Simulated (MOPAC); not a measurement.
# CH6BNP (SMILES CN[B]P) at PM6

What is the electrostatic solvation energy at fixed shape (COSMO, toluene) of CH6BNP at PM6? 

The results are computed with MOPAC 23.2.5.

7 further runs of the same task are left out: 7 set aside as unsound or not needed.

### 1 The system as given

CH6BNP: 10 atoms, total charge 0, spin state doublet. SMILES: `CN[B]P`. The coordinates come from a GFN2-xTB relaxation. This is one conformer, not always the lowest.

Bond lengths: C1–N2 1.450 Å, N2–B3 1.368 Å, B3–P4 1.887 Å, C1–H5 1.093 Å, C1–H6 1.093 Å, C1–H7 1.088 Å, N2–H8 1.015 Å, P4–H9 1.388 Å, P4–H10 1.393 Å. Some angles: C1–N2–B3 127.0°, N2–B3–P4 124.9°, C1–N2–H8 110.8°, B3–N2–H8 122.2°, N2–C1–H5 110.7°, N2–C1–H6 110.7°, N2–C1–H7 109.4°, B3–P4–H9 95.4°, B3–P4–H10 99.9°, H5–C1–H6 108.3°.

### 2 Energy and gradient at PM6

File calc.mop:

```
PM6 BONDS DISP GRADIENTS 1SCF AUX(PRECISION=9) THREADS=1
PM6 gradient
CN[B]P
C     -0.791880 +1     1.605000 +1    -0.135260 +1
N     -0.492820 +1     0.187410 +1    -0.194450 +1
B      0.498990 +1    -0.473810 +1     0.477020 +1
P      0.868140 +1    -2.317470 +1     0.314180 +1
H     -1.807870 +1     1.770330 +1     0.233550 +1
H     -0.707540 +1     2.059890 +1    -1.125920 +1
H     -0.090260 +1     2.093760 +1     0.537200 +1
H     -1.139120 +1    -0.291450 +1    -0.813950 +1
H      1.868140 +1    -2.165890 +1    -0.636260 +1
H      1.794220 +1    -2.467770 +1     1.343900 +1
```

Run with:

```
$ mopac calc.mop
```

calc.out (excerpt; [...] marks lines left out):

```text
MOPAC v23.2.5
PM6 CALCULATION RESULTS
[...]
           Empirical Formula: C H6 N B P  =    10 atoms
      MOLECULAR POINT GROUP   :   C1
[...]
     SCF FIELD WAS ACHIEVED
[...]
                              SUM =         45.82239 KCAL/MOL = FINAL HEAT OF FORMATION
          TOTAL ENERGY            =       -579.85898 EV
          ELECTRONIC ENERGY       =      -1856.39289 EV
          CORE-CORE REPULSION     =       1276.53391 EV
          COSMO AREA              =        118.14 SQUARE ANGSTROMS
          COSMO VOLUME            =        101.16 CUBIC ANGSTROMS
          GRADIENT NORM           =        136.25489          =       43.08758 PER ATOM
          IONIZATION POTENTIAL    =          7.470475 EV
          ALPHA SOMO LUMO (EV)    =         -7.470  0.889
          BETA  SOMO LUMO (EV)    =         -9.676  0.022
          NO. OF ALPHA ELECTRONS  =         12
          NO. OF BETA  ELECTRONS  =         11
          MOLECULAR WEIGHT        =         73.8489         POINT GROUP:  C1
[...]
                             CARTESIAN COORDINATES
   1    C       -0.791880000     1.605000000    -0.135260000
   2    N       -0.492820000     0.187410000    -0.194450000
   3    B        0.498990000    -0.473810000     0.477020000
   4    P        0.868140000    -2.317470000     0.314180000
   5    H       -1.807870000     1.770330000     0.233550000
   6    H       -0.707540000     2.059890000    -1.125920000
   7    H       -0.090260000     2.093760000     0.537200000
   8    H       -1.139120000    -0.291450000    -0.813950000
   9    H        1.868140000    -2.165890000    -0.636260000
  10    H        1.794220000    -2.467770000     1.343900000
           Empirical Formula: C H6 N B P  =    10 atoms
[...]
              NET ATOMIC CHARGES AND DIPOLE CONTRIBUTIONS
  ATOM NO.   TYPE          CHARGE      No. of ELECS.   s-Pop       p-Pop       d-Pop
    1          C          -0.325353        4.3254     1.08008     3.24527
    2          N          -0.238979        5.2390     1.43499     3.80399
    3          B          -0.207911        3.2079     1.28631     1.92160
    4          P          -0.004444        5.0044     1.60606     3.38562     0.01277
    5          H           0.151908        0.8481     0.84809
    6          H           0.149962        0.8500     0.85004
    7          H           0.171563        0.8284     0.82844
    8          H           0.233652        0.7663     0.76635
    9          H           0.031888        0.9681     0.96811
   10          H           0.037713        0.9623     0.96229
 DIPOLE           X         Y         Z       TOTAL
 POINT-CHG.    -1.284     1.194    -1.014     2.026
 HYBRID         0.549     1.013    -0.388     1.216
 SUM           -0.735     2.207    -1.402     2.716
[...]
                    (S**2)  =    0.760934
[...]
 * JOB ENDED NORMALLY *
[...]
```

Wall time 0.04 s (1 thread of Intel Xeon Platinum 8375C at 2.90GHz (Ice Lake), shared host).

### 3 Energy and gradient at PM6 (COSMO toluene)

File mol.xyz:

```xyz
10

C     -0.791880     1.605000    -0.135260
N     -0.492820     0.187410    -0.194450
B      0.498990    -0.473810     0.477020
P      0.868140    -2.317470     0.314180
H     -1.807870     1.770330     0.233550
H     -0.707540     2.059890    -1.125920
H     -0.090260     2.093760     0.537200
H     -1.139120    -0.291450    -0.813950
H      1.868140    -2.165890    -0.636260
H      1.794220    -2.467770     1.343900
```

File job.py:

```python
from ase.calculators.mopac import MOPAC
from ase.io import read

atoms = read("mol.xyz")
mopac = MOPAC(label="job", method="PM6", task="1SCF GRADIENTS PRECISE MULLIK EPS=2.37 AUX(PRECISION=6) THREADS=1 UHF DOUBLET")
atoms.calc = mopac
energy = atoms.get_potential_energy()
print("energy / eV: %.6f" % energy)
print("forces (eV/A):")
for sym, f in zip(atoms.get_chemical_symbols(), atoms.get_forces()):
    print(f"{sym:2s} {f[0]:10.5f} {f[1]:10.5f} {f[2]:10.5f}")
print("dipole (e A):", atoms.get_dipole_moment().round(4))
```

Run with:

```
$ export ASE_MOPAC_COMMAND="mopac PREFIX.mop > /dev/null 2>&1"
$ python job.py
```

The log of the run:

```text
energy / eV: 1.844965
forces (eV/A):
C     0.29616    0.21358    0.26975
N     0.07191   -1.31974   -0.18281
B    -1.18385    3.49033    0.11366
P    -1.25910   -2.72130   -0.13991
H    -0.32519    0.17376    0.15431
H     0.03603    0.26775   -0.29111
H     0.23676    0.53261    0.30588
H    -0.06467   -0.26441   -0.10069
H     1.28575    0.02843   -1.99161
H     0.90620   -0.40101    1.86254
dipole (e A): [-0.1738  0.5005 -0.3314]
```

The calculator wrote job.mop:

```
PM6 1SCF GRADIENTS PRECISE MULLIK EPS=2.37 AUX(PRECISION=6) THREADS=1 UHF DOUBLET DISP RELSCF=0.0001 
Title: ASE calculation

 C  -0.79188 1 1.605 1 -0.13526 1
 N  -0.49282 1 0.18741 1 -0.19445 1
 B  0.49899 1 -0.47381 1 0.47702 1
 P  0.86814 1 -2.31747 1 0.31418 1
 H  -1.80787 1 1.77033 1 0.23355 1
 H  -0.70754 1 2.05989 1 -1.12592 1
 H  -0.09026 1 2.09376 1 0.5372 1
 H  -1.13912 1 -0.29145 1 -0.81395 1
 H  1.86814 1 -2.16589 1 -0.63626 1
 H  1.79422 1 -2.46777 1 1.3439 1
```

It took 0.67 s on 1 thread of Intel Xeon Platinum 8375C at 2.90GHz (Ice Lake), shared host.

### 4 Results

Level: PM6.

```
                                                 quantity          value
                                  gas phase: total energy   -21.30942 Eh
                                 gas phase: dipole moment         2.72 D
                    gas phase: HOMO energy (over α and β)       -7.47 eV
                    gas phase: LUMO energy (over α and β)        0.02 eV
     gas phase: heat of formation at this unrelaxed shape  45.8 kcal/mol
                                          gas phase: ⟨S²⟩          0.761
                      gas phase: largest force on an atom     3.597 eV/Å
                             COSMO, toluene: total energy   -21.31465 Eh
                            COSMO, toluene: dipole moment         3.00 D
               COSMO, toluene: HOMO energy (over α and β)       -7.69 eV
COSMO, toluene: heat of formation at this unrelaxed shape  42.5 kcal/mol
                                     COSMO, toluene: ⟨S²⟩          0.762
                 COSMO, toluene: largest force on an atom     3.687 eV/Å
         energy change from gas to solvent at fixed shape      -0.142 eV
```

The solvent model (COSMO, toluene) lowers the energy by 0.14 eV (−3.3 kcal/mol) at the same shape. It holds the electrostatic part alone, without cavity or dispersion terms. The largest force (COSMO, toluene) is 3.69 eV/Å: the shape isn't a stationary point for this species at this level. The largest force (gas phase) is 3.60 eV/Å: the shape isn't a stationary point for this species at this level. Mulliken charges (COSMO, toluene) run from -0.45 on C1 to +0.30 on H8.
